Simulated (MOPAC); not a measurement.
# SnSi2H8 (SMILES [SiH3][SiH2][SnH3]) at PM6-D3H4

Aim: the adiabatic ionisation energy of SnSi2H8 at PM6-D3H4, from 2 runs. 

The calculation is run with MOPAC 23.2.5.

6 further runs of the same task are left out: 6 set aside as unsound or not needed.

### Step 1. The system as given

SnSi2H8 has 11 atoms, charge 0, and is taken as a singlet. SMILES: `[SiH3][SiH2][SnH3]`. All atoms were displaced at random from a relaxed shape. The run starts from this shape.

Bond lengths: Si1–Si2 2.333 Å, Si2–Sn3 2.555 Å, Si1–H4 1.493 Å, Si1–H5 1.468 Å, Si1–H6 1.501 Å, Si2–H7 1.513 Å, Si2–H8 1.485 Å, Sn3–H9 1.701 Å, Sn3–H10 1.702 Å, Sn3–H11 1.707 Å. Some angles: Si1–Si2–Sn3 110.5°, Si1–Si2–H7 108.7°, Si1–Si2–H8 110.5°, Sn3–Si2–H7 109.8°, Sn3–Si2–H8 109.8°, Si2–Si1–H4 111.0°, Si2–Si1–H5 110.5°, Si2–Si1–H6 110.0°, Si2–Sn3–H9 109.0°, Si2–Sn3–H10 110.7°.

### Step 2. A geometry optimisation at PM6-D3H4

Contents of job.mop:

```
PM6-D3H4 GNORM=0.02 SINGLET CYCLES=300 DISP PRECISE MULLIK THREADS=1 AUX(PRECISION=6)
H8Si2Sn

Si    -1.256525     1.474506    -0.561417
Si    -0.697621    -0.748862    -0.128535
Sn     1.731978    -0.926907     0.641599
H     -2.674876     1.591162    -1.013423
H     -0.371995     2.035498    -1.589637
H     -1.061168     2.302958     0.674622
H     -0.894688    -1.554538    -1.394415
H     -1.597517    -1.318062     0.906932
H      1.926856    -0.031097     2.073885
H      2.786095    -0.307890    -0.542313
H      2.178403    -2.543793     0.958903
```

The run is started by

```bash
mopac job.mop
```

job.out:

```text
MOPAC v23.2.5
PM6-D3H4 CALCULATION RESULTS
[...]
 *  GNORM      - EXIT WHEN GRADIENT NORM DROPS BELOW 0.020
[...]
           Empirical Formula: H8 Si2 Sn  =    11 atoms
      MOLECULAR POINT GROUP   :   Cs
[...]
 CYCLE:     1 TIME:   0.004 TIME LEFT:  2.00D  GRAD.:    65.866 HEAT:  55.86579
[...]
 CYCLE:    53 TIME:   0.000 TIME LEFT:  2.00D  GRAD.:     0.019 HEAT:  51.80317
[...]
     SCF FIELD WAS ACHIEVED
[...]
                              SUM =         51.80317 KCAL/MOL = FINAL HEAT OF FORMATION
          TOTAL ENERGY            =       -326.51966 EV
          ELECTRONIC ENERGY       =      -1060.39213 EV
          CORE-CORE REPULSION     =        733.87248 EV
          COSMO AREA              =        158.45 SQUARE ANGSTROMS
          COSMO VOLUME            =        160.85 CUBIC ANGSTROMS
          GRADIENT NORM           =          0.01883          =       0.00568 PER ATOM
          IONIZATION POTENTIAL    =          8.804057 EV
          HOMO LUMO ENERGIES (EV) =         -8.804 -0.639
          NO. OF FILLED LEVELS    =         10
          MOLECULAR WEIGHT        =        182.9242         POINT GROUP:  Cs
[...]
                             CARTESIAN COORDINATES
   1   Si       -1.258392824     1.411774311    -0.554007935
   2   Si       -0.759852860    -0.672097751    -0.162281916
   3   Sn        1.763078177    -0.921942508     0.654225679
   4    H       -2.681421053     1.599047342    -1.014058993
   5    H       -0.361310704     1.982724165    -1.623434889
   6    H       -1.073536841     2.247638062     0.687575812
   7    H       -0.902364595    -1.548623980    -1.391186083
   8    H       -1.624430033    -1.287897898     0.920327919
   9    H        1.997043654    -0.065557296     2.110388603
  10    H        2.828033801    -0.309500540    -0.528710349
  11    H        2.109972732    -2.571539693     0.915662207
           Empirical Formula: H8 Si2 Sn  =    11 atoms
[...]
              NET ATOMIC CHARGES AND DIPOLE CONTRIBUTIONS
  ATOM NO.   TYPE          CHARGE      No. of ELECS.   s-Pop       p-Pop       d-Pop
    1         Si           0.068185        3.9318     1.24055     2.27613     0.41514
    2         Si          -0.079976        4.0800     1.31233     2.45590     0.31174
    3         Sn          -0.029589        4.0296     1.37606     2.65353
    4          H          -0.008789        1.0088     1.00879
    5          H          -0.008777        1.0088     1.00878
    6          H          -0.008799        1.0088     1.00880
    7          H           0.006526        0.9935     0.99347
    8          H           0.006502        0.9935     0.99350
    9          H           0.017776        0.9822     0.98222
   10          H           0.017756        0.9822     0.98224
   11          H           0.019185        0.9808     0.98081
 DIPOLE           X         Y         Z       TOTAL
 POINT-CHG.     0.330     0.248     0.075     0.419
 HYBRID         0.131    -0.232     0.068     0.275
 SUM            0.461     0.016     0.143     0.483
[...]
 * JOB ENDED NORMALLY *
[...]
```

It took 0.16 s on 1 thread of Intel Xeon 6975P-C (Granite Rapids), shared host.

Step by step:

| step | energy from the first frame kept (eV) | largest force (eV/Å) |
| --- | --- | --- |
| 0 | 0.0000 | 2.0295 |
| 3 | -0.1561 | 0.3483 |
| 6 | -0.1686 | 0.0808 |
| 9 | -0.1733 | 0.0581 |
| 12 | -0.1750 | 0.0477 |
| 15 | -0.1757 | 0.0341 |
| 18 | -0.1759 | 0.0177 |
| 21 | -0.1761 | 0.0115 |
| 24 | -0.1761 | 0.0047 |
| 27 | -0.1761 | 0.0027 |
| 30 | -0.1761 | 0.0023 |
| 33 | -0.1761 | 0.0036 |
| 36 | -0.1762 | 0.0023 |
| 39 | -0.1762 | 0.0015 |
| 42 | -0.1762 | 0.0014 |
| 45 | -0.1762 | 0.0015 |
| 48 | -0.1762 | 0.0013 |
| 51 | -0.1762 | 0.0004 |
| 52 | -0.1762 | 0.0005 |

After the run. Bond lengths: Si1–Si2 2.178 Å, Si2–Sn3 2.664 Å, Si1–H4 1.507 Å, Si1–H5 1.508 Å, Si1–H6 1.508 Å, Si2–H7 1.516 Å, Si2–H8 1.516 Å, Sn3–H9 1.705 Å, Sn3–H10 1.705 Å, Sn3–H11 1.706 Å. Some angles: Si1–Si2–Sn3 111.2°, Si1–Si2–H7 112.7°, Si1–Si2–H8 112.7°, Sn3–Si2–H7 106.5°, Sn3–Si2–H8 106.4°, Si2–Si1–H4 112.9°, Si2–Si1–H5 110.7°, Si2–Si1–H6 110.7°, Si2–Sn3–H9 110.2°, Si2–Sn3–H10 110.2°.

### Step 3. The doublet cation: a geometry optimisation at PM6-D3H4

Contents of calc.mop:

```
CHARGE=1 DOUBLET CYCLES=300 DISP UHF GNORM=0.05 PM6-D3H4 AUX(PRECISION=9) THREADS=1
job H8Si2Sn

Si    -1.258393 1     1.411774 1    -0.554008 1
Si    -0.759853 1    -0.672098 1    -0.162282 1
Sn     1.763078 1    -0.921943 1     0.654226 1
H     -2.681421 1     1.599047 1    -1.014059 1
H     -0.361311 1     1.982724 1    -1.623435 1
H     -1.073537 1     2.247638 1     0.687576 1
H     -0.902365 1    -1.548624 1    -1.391186 1
H     -1.624430 1    -1.287898 1     0.920328 1
H      1.997044 1    -0.065557 1     2.110389 1
H      2.828034 1    -0.309501 1    -0.528710 1
H      2.109973 1    -2.571540 1     0.915662 1
```

The run is started by

```bash
mopac calc.mop
```

calc.out, shortened:

```text
MOPAC v23.2.5
PM6-D3H4 CALCULATION RESULTS
[...]
 *  GNORM      - EXIT WHEN GRADIENT NORM DROPS BELOW 0.050
[...]
           Empirical Formula: H8 Si2 Sn  =    11 atoms
      MOLECULAR POINT GROUP   :   Cs
[...]
 CYCLE:     1 TIME:   0.012 TIME LEFT:  2.00D  GRAD.:    67.151 HEAT:  251.8749
[...]
 CYCLE:    83 TIME:   0.000 TIME LEFT:  2.00D  GRAD.:     0.049 HEAT:  238.3515
[...]
     SCF FIELD WAS ACHIEVED
[...]
                              SUM =        238.35154 KCAL/MOL = FINAL HEAT OF FORMATION
          TOTAL ENERGY            =       -318.42222 EV
          ELECTRONIC ENERGY       =      -1062.16549 EV
          CORE-CORE REPULSION     =        743.74328 EV
          COSMO AREA              =        158.46 SQUARE ANGSTROMS
          COSMO VOLUME            =        161.30 CUBIC ANGSTROMS
          GRADIENT NORM           =          0.04868          =       0.01468 PER ATOM
          IONIZATION POTENTIAL    =         12.023715 EV
          ALPHA SOMO LUMO (EV)    =        -12.024 -4.843
          BETA  SOMO LUMO (EV)    =        -13.606 -6.933
          NO. OF ALPHA ELECTRONS  =         10
          NO. OF BETA  ELECTRONS  =          9
          MOLECULAR WEIGHT        =        182.9242         POINT GROUP:  Cs
[...]
                             CARTESIAN COORDINATES
[...]
              NET ATOMIC CHARGES AND DIPOLE CONTRIBUTIONS
  ATOM NO.   TYPE          CHARGE      No. of ELECS.   s-Pop       p-Pop       d-Pop
    1         Si           0.473190        3.5268     1.17574     1.88897     0.46210
    2         Si           0.296816        3.7032     1.29109     2.03016     0.38193
    3         Sn           0.221158        3.7788     1.38515     2.39369
    4          H          -0.017463        1.0175     1.01746
    5          H          -0.034440        1.0344     1.03444
    6          H          -0.035220        1.0352     1.03522
    7          H          -0.031642        1.0316     1.03164
    8          H          -0.032378        1.0324     1.03238
    9          H           0.052410        0.9476     0.94759
   10          H           0.051877        0.9481     0.94812
   11          H           0.055693        0.9443     0.94431
 DIPOLE           X         Y         Z       TOTAL
 POINT-CHG.    -3.505     2.439    -1.384     4.489
 HYBRID        -0.666     0.058    -0.209     0.701
 SUM           -4.171     2.497    -1.593     5.116
[...]
 * JOB ENDED NORMALLY *
[...]
```

Run time: 0.3 s. Hardware: 1 thread of Intel Xeon 6975P-C (Granite Rapids), shared host.

Steps, from the record of the run:

| step | energy from the first frame kept (eV) | largest force (eV/Å) |
| --- | --- | --- |
| 0 | 0.0000 | 1.8525 |
| 4 | -0.4051 | 0.5263 |
| 8 | -0.4819 | 0.3574 |
| 12 | -0.5380 | 0.3242 |
| 16 | -0.5685 | 0.3831 |
| 20 | -0.5809 | 0.0503 |
| 24 | -0.5831 | 0.0295 |
| 28 | -0.5837 | 0.0145 |
| 32 | -0.5840 | 0.0134 |
| 36 | -0.5844 | 0.0317 |
| 40 | -0.5853 | 0.0207 |
| 44 | -0.5855 | 0.0090 |
| 48 | -0.5858 | 0.0121 |
| 52 | -0.5862 | 0.0094 |
| 56 | -0.5860 | 0.0272 |
| 60 | -0.5864 | 0.0040 |
| 64 | -0.5864 | 0.0052 |
| 68 | -0.5864 | 0.0043 |
| 72 | -0.5864 | 0.0130 |
| 76 | -0.5864 | 0.0015 |
| 80 | -0.5864 | 0.0062 |
| 82 | -0.5864 | 0.0011 |

After the run. Bond lengths: Si1–Si2 2.062 Å, Si2–Sn3 2.812 Å, Si1–H4 1.552 Å, Si1–H5 1.486 Å, Si1–H6 1.486 Å, Si2–H7 1.503 Å, Si2–H8 1.503 Å, Sn3–H9 1.701 Å, Sn3–H10 1.701 Å, Sn3–H11 1.709 Å. Some angles: Si1–Si2–Sn3 106.6°, Si1–Si2–H7 112.1°, Si1–Si2–H8 113.0°, Sn3–Si2–H7 106.0°, Sn3–Si2–H8 105.7°, Si2–Si1–H4 72.7°, Si2–Si1–H5 117.0°, Si2–Si1–H6 117.9°, Si2–Sn3–H9 106.4°, Si2–Sn3–H10 106.8°.

### Step 4. Outcome

Level: PM6-D3H4.

```
                                                               quantity           value
                               run 1, PM6-D3H4: total energy at the end    -11.99938 Eh
                                         run 1, PM6-D3H4: dipole moment          0.48 D
                                           run 1, PM6-D3H4: HOMO energy        -8.80 eV
                                           run 1, PM6-D3H4: LUMO energy        -0.64 eV
                                         run 1, PM6-D3H4: HOMO–LUMO gap         8.17 eV
                                     run 1, PM6-D3H4: dispersion energy    -2.87 kJ/mol
                                     run 1, PM6-D3H4: heat of formation   51.8 kcal/mol
                                doublet cation: total energy at the end    -11.70180 Eh
                             doublet cation: HOMO energy (over α and β)       -12.02 eV
                             doublet cation: LUMO energy (over α and β)        -6.93 eV
                                      doublet cation: dispersion energy    -3.21 kJ/mol
                                      doublet cation: heat of formation  238.4 kcal/mol
                                                   doublet cation: ⟨S²⟩           0.760
adiabatic ionisation energy (to the doublet cation, no zero-point term)        8.090 eV
```

In words: The adiabatic ionisation energy (to the doublet cation, no zero-point term) is 8.09 eV (187 kcal/mol). The optimisation (run 1, PM6-D3H4) took 52 steps and changed the energy by -0.176 eV. The optimisation (doublet cation) took 82 steps and changed the energy by -0.586 eV.
